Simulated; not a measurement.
# CH5B2Cl: rigid scan of one bond length, by script

How does the energy of CH5B2Cl change as one bond is stretched? Wanted for CH5B2Cl: a rigid scan of one bond length.

Program: an electronic-structure code through its Python package. Level of theory: PBE0/cc-pVDZ. These are calculated values, not measurements.

**1. The system**

Bond lengths: B1–B2 1.593 Å, B2–C3 1.582 Å, C3–Cl4 1.703 Å, B1–H5 1.220 Å, B1–H6 1.219 Å, B2–H7 1.208 Å, C3–H8 1.099 Å, C3–H9 1.151 Å. Angles: B1–B2–C3 120.2°, B1–B2–H7 119.4°, C3–B2–H7 120.3°, B2–B1–H5 122.8°, B2–B1–H6 123.0°, H5–B1–H6 114.2°, B2–C3–Cl4 111.3°, B2–C3–H8 109.2°, B2–C3–H9 108.9°, Cl4–C3–H8 114.9°, Cl4–C3–H9 108.6°, H8–C3–H9 103.4°.

The script holds or builds the structure itself.

**2. The code**

File run_scan.py:

```python
'''Stretching a bond of CH5B2Cl, the rest held rigid.'''

import warnings

import dft as az
from ase import Atoms
import numpy as np

BASIS = 'cc-pVDZ'
XC = 'PBE0'

warnings.simplefilter('ignore', az.DeckWarning)

atoms = Atoms(['B', 'B', 'C', 'Cl', 'H', 'H', 'H', 'H', 'H'], positions=[
    (-0.6093, 1.1076, -0.8666),
    (0.548, 0.1538, -0.3304),
    (0.2615, -0.8584, 0.8512),
    (-0.7774, -2.1132, 0.3533),
    (-0.436, 1.9179, -1.7617),
    (-1.7383, 1.1045, -0.4065),
    (1.6621, 0.2594, -0.7855),
    (-0.0792, -0.2975, 1.7326),
    (1.2571, -1.3204, 1.1965),
])
system = az.Crystal.molecule_from_ase(atoms)

symbols = [site.symbol for site in system.cartesian_sites]
start = np.array([site.position_ang for site in system.cartesian_sites])
axis = (start[7] - start[2]) / np.linalg.norm(start[7] - start[2])
moving = [7]
lengths, energies = [0.967, 1.011, 1.055, 1.099, 1.143, 1.187, 1.231, 1.297], []
for length in lengths:
    xyz = start.copy()
    xyz[moving] += (length - np.linalg.norm(start[7] - start[2])) * axis
    point = az.Crystal.molecule()
    for symbol, place in zip(symbols, xyz):
        point = point.atom(symbol, place.tolist())
    setup = (
        point.calculation()
        .basis(gaussian=BASIS)
        .functional(XC)
        .accuracy('medium')
        .scf(lower_state_search='standard')
    )
    r = setup.run().report
    energies.append(r['free_energy_ev'])
    print(f'r = {length:6.3f} A  E = {energies[-1]:.5f} eV  <S^2> = {abs(r["mean_field"]["state"]["spin_squared"]):.3f}')

# quartic fit about the minimum
fit = np.polynomial.Polynomial.fit(lengths, np.array(energies) - min(energies), 4).convert()
roots = [r.real for r in fit.deriv().roots() if abs(r.imag) < 1e-9 and fit.deriv(2)(r.real) > 0]
r_e = min(roots, key=lambda r: abs(r - lengths[int(np.argmin(energies))]))
print(f'minimum of the fit at {r_e:.4f} A, force constant {fit.deriv(2)(r_e):.2f} eV/A^2')
```

**3. The input behind the calls**

The engine receives this input (first run):

```yaml
crystal:
  periodic: [false, false, false]
  atoms:
    - { symbol: B, position_ang: [-0.6093, 1.1076, -0.8666] }
    - { symbol: B, position_ang: [0.548, 0.1538, -0.3304] }
    - { symbol: C, position_ang: [0.2615, -0.8584, 0.8512] }
    - { symbol: Cl, position_ang: [-0.7774, -2.1132, 0.3533] }
    - { symbol: H, position_ang: [-0.436, 1.9179, -1.7617] }
    - { symbol: H, position_ang: [-1.7383, 1.1045, -0.4065] }
    - { symbol: H, position_ang: [1.6621, 0.2594, -0.7855] }
    - { symbol: H, position_ang: [-0.03830979671714487, -0.3648182125663441, 1.6268159519415657] }
    - { symbol: H, position_ang: [1.2571, -1.3204, 1.1965] }
accuracy: medium
basis:
  gaussian:
    orbitals: cc-pVDZ
hamiltonian:
  xc: pbe0
scf:
  lower_state_search: standard
```

**4. Launch**

Command:

```sh
python run_scan.py
```

Log:

```text
r =  0.967 A  E = -14983.39665 eV  <S^2> = 0.000
r =  1.011 A  E = -14983.63336 eV  <S^2> = 0.000
r =  1.055 A  E = -14983.76276 eV  <S^2> = 0.000
r =  1.099 A  E = -14983.80846 eV  <S^2> = 0.000
r =  1.143 A  E = -14983.78929 eV  <S^2> = 0.000
r =  1.187 A  E = -14983.72024 eV  <S^2> = 0.000
r =  1.231 A  E = -14983.61328 eV  <S^2> = 0.000
r =  1.297 A  E = -14983.40197 eV  <S^2> = 0.000
minimum of the fit at 1.1061 A, force constant 32.12 eV/A^2
```

Wall time 22 s (1 thread of Arm Neoverse V1, shared host); peak memory 0.22 GiB.

**5. Inputs of later runs**

The engine's inputs for some of the other runs:

Run 4, against run 1:

```diff
@@ -11 +11 @@
-    - { symbol: H, position_ang: [-0.03830979671714487, -0.3648182125663441, 1.6268159519415657] }
+    - { symbol: H, position_ang: [-0.07923522915423187, -0.2974420016653694, 1.7326911387629584] }
```

Run 5, against run 1:

```diff
@@ -11 +11 @@
-    - { symbol: H, position_ang: [-0.03830979671714487, -0.3648182125663441, 1.6268159519415657] }
+    - { symbol: H, position_ang: [-0.09287703996659422, -0.27498326469837775, 1.7679828677034226] }
```

Run 8, against run 1:

```diff
@@ -11 +11 @@
-    - { symbol: H, position_ang: [-0.03830979671714487, -0.3648182125663441, 1.6268159519415657] }
+    - { symbol: H, position_ang: [-0.14062337780986234, -0.19637768531390729, 1.8915039189950473] }
```

**6. Run by run**

One row for each of the 8 runs:

```csv
run,distance (Å),energy from run 4 (eV),SCF cycles,CPU time (s)
1,0.97,0.4118,18,2.6
2,1.01,0.1751,18,2.6
3,1.05,0.0457,18,2.7
4,1.10,0.0000,18,2.7
5,1.14,0.0192,18,2.7
6,1.19,0.0882,18,2.7
7,1.23,0.1952,18,2.7
8,1.30,0.4065,18,2.8
```

**7. Results**

| quantity | value |
| --- | --- |
| bond length at the fit's minimum | 1.1061 Å |
| runs compared | 8 |
| range of energy | 0.412 eV |
| lowest point, distance (Å) | 1.10 |

What this shows: The lowest point, at 1.10, lies inside the range. The ends stand 0.412 and 0.406 eV above it. The rest of the molecule is held rigid at a force-field or estimated start geometry, and the basis set is modest; single-reference methods fail as a bond breaks. The orbitals are restricted, so S² is zero by construction.
